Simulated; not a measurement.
# Al2BAs3: from a guess to a relaxed structure, part 3 of 3

The task: take a trial cell of Al2BAs3 to zero force and stress.

DFT PBE, scalar-relativistic, plane waves, PAW. The steps go on from the part before.

### Step 4. Relaxation on the finer mesh

The end of the coarse run is made exact in the group found at a tolerance of 0.06 Å and reduced to its primitive cell.

input.yaml

```yaml
crystal:
  lattice:
    - [3.5330377611, 0.0, 0.0]
    - [0.0, 3.5330377611, 0.0]
    - [0.0, 0.0, 7.6978579907]
  atoms:
    - { symbol: Al, position: [0.5, 0.0, 0.7510408545] }
    - { symbol: Al, position: [0.0, 0.5, 0.2489591455] }
    - { symbol: B, position: [0.5, 0.5, 0.0] }
    - { symbol: As, position: [0.5, 0.0, 0.3902068009] }
    - { symbol: As, position: [0.0, 0.5, 0.6097931991] }
    - { symbol: As, position: [0.0, 0.0, 0.0] }
basis:
  ecutwfc: 420
kpoints:
  mp_grid: { grid: [10, 10, 6] }
hamiltonian:
  xc: pbe
scf:
  occupations: { method: gaussian, width: 0.1 }
output:
  forces: true
  stress: true
  eigenvalues: true
relax:
  adjacent_minimum: "off"
  f_tol: 0.01
  max_steps: 80
  cell: { stress_tol: 0.05 }
```

Launch:

```
> dft run input.yaml --threads 1 --pin off --max-ram 2560MiB --backend cpu --events-out ev --progress --plain --runs-dir out
```

The log of the run:

```text
Warning: RAYON_NUM_THREADS=1 ignored (pool sized by the plan → 1); use --threads N
Engine: dft, x86_64-unknown-linux-gnu
Pseudopotentials: kind: paw
Pseudopotential: Al, paw, valence charge 3, recommended cutoff 420 eV (normal), Al.paw
Pseudopotential: B, paw, valence charge 3, recommended cutoff 420 eV (normal), B.paw
Pseudopotential: As, paw, valence charge 15, recommended cutoff 420 eV (normal), As.paw
Functional definition: PBE
  parameter kappa = 0.804
  parameter beta = 0.06672455060314922
  exchange = pbe_x(kappa = kappa, mu = beta*pi^2/3)
  correlation = pbe_c(beta = beta)
Crystal: 6 atoms, lattice volume = 96.087 Å³
Basis set: ecut = 420 eV, 1877 PW (Γ), exchange–correlation on 48×48×108 points (8 copies of the dense FFT grid, shifted against one another)
Bands: 33, of which v1, the nominal top of the filled ones, is band 27 counted from 1 (26 counted from 0)
Symmetry: 8 space group operations
Space group: P-4m2 (ITA 115), of the structure as read, at distance tolerance 4.6e-5 Å
k-points: 84 of 600 (time reversal used)
Non-local potential: Al, projectors of the file, l = 0: 2, l = 1: 2, l = 2: 1
Non-local potential: B, projectors of the file, l = 0: 2, l = 1: 2, l = 2: 1
Non-local potential: As, projectors of the file, l = 0: 2, l = 1: 2, l = 2: 3, l = 3: 1
PAW form: soft (Blöchl's): semilocal exchange-correlation on the pseudo side does not see the compensation charge
PAW one-centre angular grid: Al, 110 points (default); XC on 64 Gauss nodes
PAW one-centre angular grid: B, 110 points (default); XC on 64 Gauss nodes
PAW one-centre angular grid: As, 590 points (default); XC on 64 Gauss nodes
Initial density: superposition of atomic densities (neutral atoms: chi_scale 0, normalization atom), corrected by the library's trained network
Initial wavefunctions: pseudopotential atomic-orbital guess
Functional: x = pbe(κ = 0.804, μ = 0.2195149727645171), c = pbe(β = 0.06672455060314922)
SCF iter   1: F=—  HF=-15796.556396 eV  |F-HF|=—  |Δ(HF+E_count)|=         —  Δρ=2.12e-3  dr2=6.60e-3  ethr=1.77e-3  ⟨swp⟩=5.8  Hψ=11445  notcnv=0
preconditioner: auto → Kerker (q_TF=auto, 2.478 Å⁻¹)  [metal: Δε(μ)=0.006 eV  Ē_g=8.166 eV  σ=0.100 eV  W_gap=0.04  n_scr=26 (ndim 8)  ℏωp=18.6 eV  f_vac=0.000  D(μ)=2.73/eV (n_scr^D=16)]
SCF iter   2: F=—  HF=-15796.555941 eV  |F-HF|=—  |Δ(HF+E_count)|=   4.56e-4  Δρ=1.19e-3  dr2=1.92e-3  ethr=1.22e-5  ⟨swp⟩=2.0  Hψ=5506  notcnv=0
SCF iter   3: F=—  HF=-15796.556221 eV  |F-HF|=—  |Δ(HF+E_count)|=   2.80e-4  Δρ=3.82e-4  dr2=1.58e-4  ethr=3.55e-6  ⟨swp⟩=2.0  Hψ=4941  notcnv=0
SCF iter   4: F=—  HF=-15796.556087 eV  |F-HF|=—  |Δ(HF+E_count)|=   1.34e-4  Δρ=1.64e-4  dr2=3.00e-5  ethr=2.92e-7  ⟨swp⟩=2.0  Hψ=4965  notcnv=0
SCF iter   5: F=—  HF=-15796.556139 eV  |F-HF|=—  |Δ(HF+E_count)|=   5.19e-5  Δρ=4.05e-5  dr2=1.61e-6  ethr=5.55e-8  ⟨swp⟩=2.0  Hψ=4969  notcnv=0
SCF iter   6: F=—  HF=-15796.556139 eV  |F-HF|=—  |Δ(HF+E_count)|=   2.23e-7  Δρ=1.05e-5  dr2=1.62e-7  ethr=2.99e-9  ⟨swp⟩=2.0  Hψ=4958  notcnv=0
SCF iter   7: F=-15796.556139 eV  HF=-15796.556139 eV  |F-HF|=2.86e-8  |Δ(HF+E_count)|=   2.41e-8  Δρ=2.66e-6  dr2=1.04e-8  ethr=1.85e-10  ⟨swp⟩=6.7  Hψ=11098  notcnv=0
SCF 1 converged in 7 iterations: F = -15796.556139 eV  dr2 = 1.04e-8
relax step   1: F+E_penalty+E_count = -15796.55613855 eV  Δ(F+E_penalty+E_count) = +0.000e0 eV  max|allowed force component| = 1.053e-1 eV/Å  Δτ_max = 0.0000 Å  P = -0.046 GPa  Ω = 96.087 Å³  (7 SCF iters, dr2 threshold 1.00e-7 eV, accepted)
Crystal: 6 atoms, lattice volume = 95.726 Å³
Basis set: ecut = 420 eV, 1863 PW (Γ), exchange–correlation on 48×48×108 points (8 copies of the dense FFT grid, shifted against one another)
Initial density: handed on by an earlier stage of this run
Initial wavefunctions: those handed on with the density
iter 1 solved again at ethr=3.81e-5 eV; its pass at ethr=3.10e-3 eV (dr2=2.06e-2 eV) is discarded
SCF iter   1: F=—  HF=-15796.607678 eV  |F-HF|=—  |Δ(HF+E_count)|=         —  Δρ=2.64e-3  dr2=2.05e-2  ethr=3.81e-5  ⟨swp⟩=1.0  Hψ=14079  notcnv=0
preconditioner: auto → Kerker (q_TF=auto, 2.480 Å⁻¹)  [metal: Δε(μ)=0.042 eV  Ē_g=8.221 eV  σ=0.100 eV  W_gap=0.23  n_scr=26 (ndim 8)  ℏωp=18.6 eV  f_vac=0.000  D(μ)=2.93/eV (n_scr^D=16)]
SCF iter   2: F=—  HF=-15796.606010 eV  |F-HF|=—  |Δ(HF+E_count)|=   1.67e-3  Δρ=1.30e-3  dr2=3.81e-3  ethr=3.80e-5  ⟨swp⟩=1.0  Hψ=2774  notcnv=0
SCF iter   3: F=—  HF=-15796.605709 eV  |F-HF|=—  |Δ(HF+E_count)|=   3.02e-4  Δρ=3.53e-4  dr2=2.27e-4  ethr=7.06e-6  ⟨swp⟩=1.1  Hψ=2784  notcnv=0
SCF iter   4: F=—  HF=-15796.605780 eV  |F-HF|=—  |Δ(HF+E_count)|=   7.09e-5  Δρ=9.05e-5  dr2=9.42e-6  ethr=4.21e-7  ⟨swp⟩=2.0  Hψ=4946  notcnv=0
SCF iter   5: F=—  HF=-15796.605771 eV  |F-HF|=—  |Δ(HF+E_count)|=   9.00e-6  Δρ=5.03e-5  dr2=2.04e-6  ethr=1.74e-8  ⟨swp⟩=2.0  Hψ=5048  notcnv=0
SCF iter   6: F=-15796.605771 eV  HF=-15796.605771 eV  |F-HF|=1.34e-7  |Δ(HF+E_count)|=   3.71e-7  Δρ=1.05e-5  dr2=2.57e-7  ethr=1.11e-9  ⟨swp⟩=5.5  Hψ=10922  notcnv=0
SCF 2 converged in 6 iterations: F = -15796.605771 eV  dr2 = 2.57e-7
relax step   2: F+E_penalty+E_count = -15796.60577097 eV  Δ(F+E_penalty+E_count) = -4.963e-2 eV  max|allowed force component| = 1.287e-1 eV/Å  Δτ_max = 0.0559 Å  P = +0.313 GPa  Ω = 95.726 Å³  energy of the carried Pulay correction = +1.227e-4 eV  (6 SCF iters, dr2 threshold 6.00e-7 eV, accepted)
Crystal: 6 atoms, lattice volume = 95.787 Å³
iter 1 solved again at ethr=2.71e-4 eV; its pass at ethr=3.10e-3 eV (dr2=1.46e-1 eV) is discarded
SCF iter   1: F=—  HF=-15796.702194 eV  |F-HF|=—  |Δ(HF+E_count)|=         —  Δρ=5.45e-3  dr2=1.45e-1  ethr=2.71e-4  ⟨swp⟩=2.0  Hψ=15460  notcnv=0
preconditioner: auto → Kerker (q_TF=auto, 2.480 Å⁻¹)  [metal: Δε(μ)=0.026 eV  Ē_g=8.255 eV  σ=0.100 eV  W_gap=0.15  n_scr=26 (ndim 8)  ℏωp=18.6 eV  f_vac=0.000  D(μ)=2.79/eV (n_scr^D=18)]
SCF iter   2: F=—  HF=-15796.690479 eV  |F-HF|=—  |Δ(HF+E_count)|=   1.17e-2  Δρ=2.56e-3  dr2=2.71e-2  ethr=2.69e-4  ⟨swp⟩=1.0  Hψ=2775  notcnv=0
SCF iter   3: F=—  HF=-15796.688155 eV  |F-HF|=—  |Δ(HF+E_count)|=   2.32e-3  Δρ=8.90e-4  dr2=1.48e-3  ethr=5.01e-5  ⟨swp⟩=2.2  Hψ=4460  notcnv=0
SCF iter   4: F=—  HF=-15796.687875 eV  |F-HF|=—  |Δ(HF+E_count)|=   2.80e-4  Δρ=4.37e-4  dr2=2.31e-4  ethr=2.75e-6  ⟨swp⟩=2.0  Hψ=4996  notcnv=0
SCF iter   5: F=—  HF=-15796.687927 eV  |F-HF|=—  |Δ(HF+E_count)|=   5.19e-5  Δρ=1.15e-4  dr2=2.43e-5  ethr=4.29e-7  ⟨swp⟩=3.0  Hψ=5194  notcnv=0
SCF iter   6: F=—  HF=-15796.687925 eV  |F-HF|=—  |Δ(HF+E_count)|=   1.74e-6  Δρ=4.12e-5  dr2=2.07e-6  ethr=4.51e-8  ⟨swp⟩=2.2  Hψ=3663  notcnv=0
SCF iter   7: F=-15796.687925 eV  HF=-15796.687925 eV  |F-HF|=6.61e-7  |Δ(HF+E_count)|=   4.71e-7  Δρ=1.21e-5  dr2=4.45e-7  ethr=1.11e-9  ⟨swp⟩=7.0  Hψ=13328  notcnv=0
SCF 3 converged in 7 iterations: F = -15796.687925 eV  dr2 = 4.45e-7
relax step   3: F+E_penalty+E_count = -15796.68792474 eV  Δ(F+E_penalty+E_count) = -8.215e-2 eV  max|allowed force component| = 2.693e-1 eV/Å  Δτ_max = 0.0504 Å  P = +0.180 GPa  Ω = 95.787 Å³  energy of the carried Pulay correction = +1.019e-4 eV  (7 SCF iters, dr2 threshold 6.00e-7 eV, accepted)
[... from here on, the SCF cycles and remarks between the steps are left out ...]
relax step   4: F+E_penalty+E_count = -15796.77382497 eV  Δ(F+E_penalty+E_count) = -8.590e-2 eV  max|allowed force component| = 1.110e-1 eV/Å  Δτ_max = 0.0513 Å  P = +1.286 GPa  Ω = 94.367 Å³  energy of the carried Pulay correction = +5.884e-4 eV  (7 SCF iters, dr2 threshold 6.00e-7 eV, accepted)
relax step   5: F+E_penalty+E_count = -15796.79143321 eV  Δ(F+E_penalty+E_count) = -1.761e-2 eV  max|allowed force component| = 6.790e-2 eV/Å  Δτ_max = 0.0267 Å  P = +0.070 GPa  Ω = 95.990 Å³  energy of the carried Pulay correction = +3.288e-5 eV  (6 SCF iters, dr2 threshold 6.00e-7 eV, accepted)
relax step   6: F+E_penalty+E_count = -15796.79192641 eV  Δ(F+E_penalty+E_count) = -4.932e-4 eV  max|allowed force component| = 5.587e-2 eV/Å  Δτ_max = 0.0284 Å  P = +0.166 GPa  Ω = 96.171 Å³  energy of the carried Pulay correction = -2.837e-5 eV  (5 SCF iters, dr2 threshold 2.88e-7 eV, accepted)
relax step   7: F+E_penalty+E_count = -15796.79177393 eV  Δ(F+E_penalty+E_count) = +1.525e-4 eV  max|allowed force component| = 4.535e-2 eV/Å  Δτ_max = 0.0089 Å  P = -0.386 GPa  Ω = 96.583 Å³  energy of the carried Pulay correction = -1.676e-4 eV  (6 SCF iters, dr2 threshold 3.14e-7 eV, rejected (line search))
relax step   8: F+E_penalty+E_count = -15796.79307533 eV  Δ(F+E_penalty+E_count) = -1.149e-3 eV  max|allowed force component| = 5.867e-3 eV/Å  Δτ_max = 0.0109 Å  P = +0.030 GPa  Ω = 96.198 Å³  energy of the carried Pulay correction = -3.758e-5 eV  (9 SCF iters, accepted)
relax step   9: F+E_penalty+E_count = -15796.79312246 eV  Δ(F+E_penalty+E_count) = -4.712e-5 eV  max|allowed force component| = 3.640e-3 eV/Å  Δτ_max = 0.0016 Å  P = +0.040 GPa  Ω = 96.169 Å³  energy of the carried Pulay correction = -2.754e-5 eV  (7 SCF iters, dr2 threshold 1.61e-8 eV, accepted)
relax step  10: F+E_penalty+E_count = -15796.79312787 eV  Δ(F+E_penalty+E_count) = -5.416e-6 eV  max|allowed force component| = 1.923e-4 eV/Å  Δτ_max = 0.0005 Å  P = +0.006 GPa  Ω = 96.211 Å³  energy of the carried Pulay correction = -4.178e-5 eV  (4 SCF iters, dr2 threshold 1.97e-8 eV, accepted)
relax step  11: F+E_penalty+E_count = -15796.80642181 eV  Δ(F+E_penalty+E_count) = -1.329e-2 eV  max|allowed force component| = 7.037e-4 eV/Å  Δτ_max = 0.0000 Å  P = +0.180 GPa  Ω = 96.211 Å³  stress off target by 5.20e-1 GPa  SCF on the basis re-selected at this cell (its energy is not comparable with the rows above)  (8 SCF iters)
relax step  12: F+E_penalty+E_count = -15796.80735500 eV  Δ(F+E_penalty+E_count) = -9.332e-4 eV  max|allowed force component| = 1.285e-3 eV/Å  Δτ_max = 0.0058 Å  P = +0.019 GPa  Ω = 96.508 Å³  energy of the carried Pulay correction = -1.058e-4 eV  (5 SCF iters, dr2 threshold 6.00e-7 eV, accepted)
relax step  13: F+E_penalty+E_count = -15796.80738624 eV  Δ(F+E_penalty+E_count) = -3.125e-5 eV  max|allowed force component| = 8.235e-4 eV/Å  Δτ_max = 0.0018 Å  P = -0.001 GPa  Ω = 96.564 Å³  energy of the carried Pulay correction = -1.260e-4 eV  (6 SCF iters, dr2 threshold 1.93e-8 eV, accepted)
iter 1 solved again at ethr=3.83e-8 eV; its pass at ethr=3.10e-3 eV (dr2=2.07e-5 eV) is discarded
SCF iter   1: F=—  HF=-15796.807485 eV  |F-HF|=—  |Δ(HF+E_count)|=         —  Δρ=9.02e-6  dr2=1.24e-8  ethr=3.83e-8  ⟨swp⟩=2.9  Hψ=17433  notcnv=0
preconditioner: auto → Kerker (q_TF=auto, 2.476 Å⁻¹)  [metal: Δε(μ)=0.011 eV  Ē_g=8.280 eV  σ=0.100 eV  W_gap=0.06  n_scr=26 (ndim 8)  ℏωp=18.5 eV  f_vac=0.000  D(μ)=3.06/eV (n_scr^D=26)]
SCF iter   2: F=—  HF=-15796.807523 eV  |F-HF|=—  |Δ(HF+E_count)|=   3.84e-5  Δρ=4.87e-6  dr2=3.22e-9  ethr=2.30e-11  ⟨swp⟩=2.7  Hψ=5225  notcnv=0
SCF iter   3: F=—  HF=-15796.807523 eV  |F-HF|=—  |Δ(HF+E_count)|=   4.48e-8  Δρ=1.27e-6  dr2=4.37e-10  ethr=5.96e-12  ⟨swp⟩=2.0  Hψ=3775  notcnv=0
SCF iter   4: F=—  HF=-15796.807523 eV  |F-HF|=—  |Δ(HF+E_count)|=   2.38e-9  Δρ=1.55e-7  dr2=7.01e-11  ethr=1.00e-12  ⟨swp⟩=2.1  Hψ=3841  notcnv=0
SCF iter   5: F=-15796.807523 eV  HF=-15796.807523 eV  |F-HF|=1.82e-12  |Δ(HF+E_count)|=  2.00e-11  Δρ=1.08e-7  dr2=1.86e-11  ethr=1.00e-12  ⟨swp⟩=4.2  Hψ=8965  notcnv=0
SCF 14 converged in 5 iterations: F = -15796.807523 eV  dr2 = 1.86e-11
relax step  14: F+E_penalty+E_count = -15796.80752333 eV  Δ(F+E_penalty+E_count) = -1.371e-4 eV  max|allowed force component| = 8.350e-4 eV/Å  Δτ_max = 0.0000 Å  P = -0.001 GPa  Ω = 96.564 Å³  stress off target by 1.42e-2 GPa  SCF on the basis re-selected at this cell (its energy is not comparable with the rows above)  (5 SCF iters)
basis re-selected at this cell: Δ(F+E_penalty+E_count) = -1.371e-4 eV, ΔP = +0.000 GPa vs the last step (what re-selecting the basis moved, of the pressure what is left beyond the Pulay correction that the steps carried, after the strain that the cell walked since its last selection, with what the two solves' SCF thresholds leave and, on support functions, any second-order correction that the steps lacked; it is no measure of the basis error at this ecutwfc). This SCF's stress stands 1.42e-2 GPa from its target on what of the cell is left free (relax.cell.stress_tol is 5.00e-2 GPa) and its largest allowed force component is 8.35e-4 eV/Å (relax.f_tol is 1.00e-2 eV/Å): within both
SCF converged after 5 iterations
Free energy (F): -15796.807523 eV
Harris-Foulkes:  -15796.807523 eV  (|F-HF|=1.82e-12)
Internal energy: -15796.792207 eV  (E = F + TS)
E sigma→0 (E₀):  -15796.799865 eV
Entropy (-TS):   -0.015317 eV (-2.553 meV/atom)
Fermi energy:    10.861028 eV
--- Per-component energies (eV) ---
  E_band       = -630.286138
  E_kinetic    = 398.406108
  E_local      = -5542.028355  (includes V_loc(G=0)·N_el)
  E_nonlocal   = -1979.064296
  E_hartree    = 3069.207901
  E_xc         = -348.966778
  E_vxc        = -333.664370  (∫ρ·V_xc dr)
  E_paw        = -6517.533637  (= ΣΔE_a)
  E_vpaw       = 687.648975  (= ΣTr[D̂ρ^β])
  E_aug_tail   = 0.000016  (compensation charges beyond the density's cutoff)
  E_ewald      = -4876.813167
  E_smearing   = -0.015317  (= −TS)
  E_closure    = -0.000000  (closes the sum)
  Σ components = -15796.807523   (vs F -15796.807523, Δ=0.00e0)
--- Forces (eV/Å), atoms counted from 1 ---
  atom   1  Al     0.00000000     0.00000000     0.00003045
  atom   2  Al     0.00000000     0.00000000    -0.00003045
  atom   3  B      0.00000000     0.00000000     0.00000000
  atom   4  As    -0.00000000    -0.00000000    -0.00083504
  atom   5  As     0.00000000     0.00000000     0.00083504
  atom   6  As    -0.00000000    -0.00000000     0.00000000
  max |Σ_I F_I| component: 2.21e-16 eV/Å
--- Stress (GPa, compression-positive) ---
       -0.008761      -0.000000      -0.000000
       -0.000000      -0.008761       0.000000
       -0.000000       0.000000       0.014208
  P = ⅓ Tr σ = -0.0011 GPa (-0.011 kbar)
--- Band table (eV; the first three rows and the last of 84) ---
  k-point 0: bands = ["-25.3385", "-25.3243", "-25.2981", "-25.2981", "-25.2979", "-24.9511", "-24.9438", "-24.9417", "-24.9372", "-24.9372", "-24.9332", "-24.9319", "-24.9216", "-24.9190", "-24.9190", "-3.8225", "-2.7409", "-0.9425", "3.8759", "5.3456", "8.0638", "8.0638", "9.4958", "10.1993", "10.1993", "10.2152", "11.9817", "11.9817", "12.5878", "13.1606", "14.1143", "15.2662", "15.4888"]
  k-point 1: bands = ["-25.3385", "-25.3243", "-25.2981", "-25.2981", "-25.2979", "-24.9511", "-24.9438", "-24.9417", "-24.9372", "-24.9372", "-24.9332", "-24.9319", "-24.9216", "-24.9190", "-24.9190", "-3.7995", "-2.8119", "-0.8389", "3.4944", "5.8663", "8.0670", "8.0670", "9.4747", "9.8960", "10.1725", "10.1725", "12.0361", "12.0361", "12.6543", "13.1345", "14.3250", "14.7608", "15.4090"]
  k-point 2: bands = ["-25.3385", "-25.3243", "-25.2981", "-25.2981", "-25.2979", "-24.9511", "-24.9438", "-24.9417", "-24.9372", "-24.9372", "-24.9332", "-24.9319", "-24.9216", "-24.9190", "-24.9190", "-3.7459", "-2.9499", "-0.6313", "2.9764", "6.8264", "8.0737", "8.0737", "8.9979", "9.5605", "10.1217", "10.1217", "12.1454", "12.1454", "12.7982", "13.0853", "14.1474", "14.8587", "15.7425"]
  k-point 83: bands = ["-25.3348", "-25.3172", "-25.3018", "-25.3018", "-25.2894", "-24.9470", "-24.9470", "-24.9438", "-24.9437", "-24.9266", "-24.9266", "-24.9194", "-24.9194", "-24.9190", "-24.9190", "0.4014", "1.3075", "1.3075", "3.7310", "3.7310", "4.7012", "5.1806", "5.3389", "7.5160", "7.7825", "8.1754", "8.5439", "8.5439", "9.4596", "10.0973", "10.0973", "14.8696", "14.8696"]
--- Relaxed structure (12 steps of the walk, 11 accepted, 2 SCFs on fresh bases) ---
  F+E_penalty+E_count = -15796.80752333 eV   max|allowed force component| = 8.350e-4 eV/Å   (the final SCF, on the basis selected at the relaxed cell)
  cell:  # Å, volume = 96.5638 Å³
    - [3.2869221990813062, -3.8254028792185274e-33, -3.6289850487080406e-17]
    - [-3.8254028792185274e-33, 3.2869221990813062, 6.462331077514794e-33]
    - [-7.906909986331542e-17, 1.4080264714778456e-32, 8.937897040595022]
  atoms:
    - { symbol: Al, position: [0.49999999999999994, 3.9248648152774746e-33, 0.7671014552170893] }
    - { symbol: Al, position: [9.71255831874221e-19, 0.49999999999999994, 0.23289854478291092] }
    - { symbol: B, position: [0.49999999999999994, 0.49999999999999994, -5.305148767309733e-19] }
    - { symbol: As, position: [0.49999999999999994, -1.7443843623455446e-33, 0.39084210183572654] }
    - { symbol: As, position: [3.84194682184522e-20, 0.49999999999999994, 0.6091578981642733] }
    - { symbol: As, position: [4.6585056343368645e-33, -2.0714564302853343e-33, -5.3051487673097205e-19] }
```

Wall time 14 min (1 thread of AMD EPYC (Zen 3), shared host); peak memory 0.51 GiB.

Step by step:

```
step  energy from step 1 (eV/cell)  largest force component (eV/Å)  pressure (GPa)  volume (Å³)
   1                        0.0000                          0.1053           -0.05        96.09
   2                       -0.0496                          0.1287            0.31        95.73
   3                       -0.1318                          0.2693            0.18        95.79
   4                       -0.2177                          0.1110            1.29        94.37
   5                       -0.2353                          0.0679            0.07        95.99
   6                       -0.2358                          0.0559            0.17        96.17
   7                       -0.2356                          0.0454           -0.39        96.58
   8                       -0.2369                          0.0059            0.03        96.20
   9                       -0.2370                          0.0036            0.04        96.17
  10                       -0.2370                          0.0002            0.01        96.21
  11                       -0.2503                          0.0007            0.18        96.21
  12                       -0.2512                          0.0013            0.02        96.51
  13                       -0.2512                          0.0008            0.00        96.56
  14                       -0.2514                          0.0008            0.00        96.56
```

Step 1 is the start. Steps 11, 14 each repeat the geometry before them on a plane-wave basis chosen anew, so the energy can jump there without any move. Step 7 was tried and not accepted.

|  | before | after | change |
| --- | --- | --- | --- |
| a (Å) | 3.533 | 3.287 | -7.0 % |
| b (Å) | 3.533 | 3.287 | -7.0 % |
| c (Å) | 7.698 | 8.938 | +16.1 % |
| volume (Å³/atom) | 16.01 | 16.09 | +0.5 % |
| shortest distance (Å) | 2.498 | 2.324 | -7.0 % |
| space group (0.01 Å) | P-4m2 | P-4m2 | same |

Forces and stress were held to the start's 8 operations: a distortion of lower symmetry was not tested.

### Step 5. Changing settings: symmetry.detect false

input.yaml

```yaml
crystal:
  lattice:
    - [3.2869221991, 0.0, 0.0]
    - [0.0, 3.2869221991, 0.0]
    - [0.0, 0.0, 8.9378970406]
  atoms:
    - { symbol: Al, position: [0.5, 0.0, 0.7671014552] }
    - { symbol: Al, position: [0.0, 0.5, 0.2328985448] }
    - { symbol: B, position: [0.5, 0.5, 0.0] }
    - { symbol: As, position: [0.5, 0.0, 0.3908421018] }
    - { symbol: As, position: [0.0, 0.5, 0.6091578982] }
    - { symbol: As, position: [0.0, 0.0, 0.0] }
  symmetry: { detect: false }
basis:
  ecutwfc: 420
kpoints:
  mp_grid: { grid: [10, 10, 6] }
hamiltonian:
  xc: pbe
scf:
  occupations: { method: gaussian, width: 0.1 }
output:
  forces: true
  eigenvalues: true
  stress: true
```

Launch:

```
> dft run input.yaml --threads 1 --pin off --max-ram 2560MiB --backend cpu --events-out ev --progress --plain --runs-dir out
```

The log of the run (excerpt; [...] marks lines left out):

```text
Warning: RAYON_NUM_THREADS=1 ignored (pool sized by the plan → 1); use --threads N
[...]
[... 5 set-up lines as earlier in the session ...]
[...]
Crystal: 6 atoms, lattice volume = 96.564 Å³
[...]
  atom   3  B      0.00000005    -0.00000002    -0.00000010
  atom   4  As     0.00000001    -0.00000003    -0.00086590
  atom   5  As    -0.00000003    -0.00000000     0.00086593
  atom   6  As    -0.00000000    -0.00000001     0.00000006
[...]
--- Stress (GPa, compression-positive) ---
       -0.008658       0.000000      -0.000000
        0.000000      -0.008659      -0.000000
       -0.000000      -0.000000       0.014210
  P = ⅓ Tr σ = -0.0010 GPa (-0.010 kbar)
--- Band table (eV; the first three rows and the last of 304) ---
[...]
```

Run time: 4.7 min. Hardware: 1 thread of AMD EPYC (Zen 3), shared host; peak memory 0.9 GiB.

| run | ending | energy change | pressure (GPa) | gap (eV) | force (eV/Å) | cycles | time |
| --- | --- | --- | --- | --- | --- | --- | --- |
| step 4 | converged | 0 | 0.0 | 0.00 | 0.00 | - | 14 min |
| variant | converged | 0.0 meV/atom | 0.0 | 0.00 | 0.00 | 8 | 4.7 min |

Same state: the changed use of symmetry leaves the energy within 0.5 meV/atom.

### Step 6. Outcome

This closing draws on all 3 parts. Changes of volume or cell count from the first structure of part 1.

| quantity | value |
| --- | --- |
| symmetry at the end (tolerance 0.05 Å) | space group P-4m2 (No. 115) |
| conventional cell | a = 3.287 Å, b = 3.287 Å, c = 8.938 Å, α = 90.00°, β = 90.00°, γ = 90.00° |
| volume | 16.09 Å³/atom |
| energy over the elements | +0.42 eV/atom |
| gap on the mesh | none (metal) |

**Reading.** The space group P-4m2 (No. 115) is kept, and the volume per atom grows by 1.7 % from the first guess. The formation energy is positive, so the separate elements lie lower. No finished test with a distortion of lower symmetry is shown, so the end may be a saddle point.
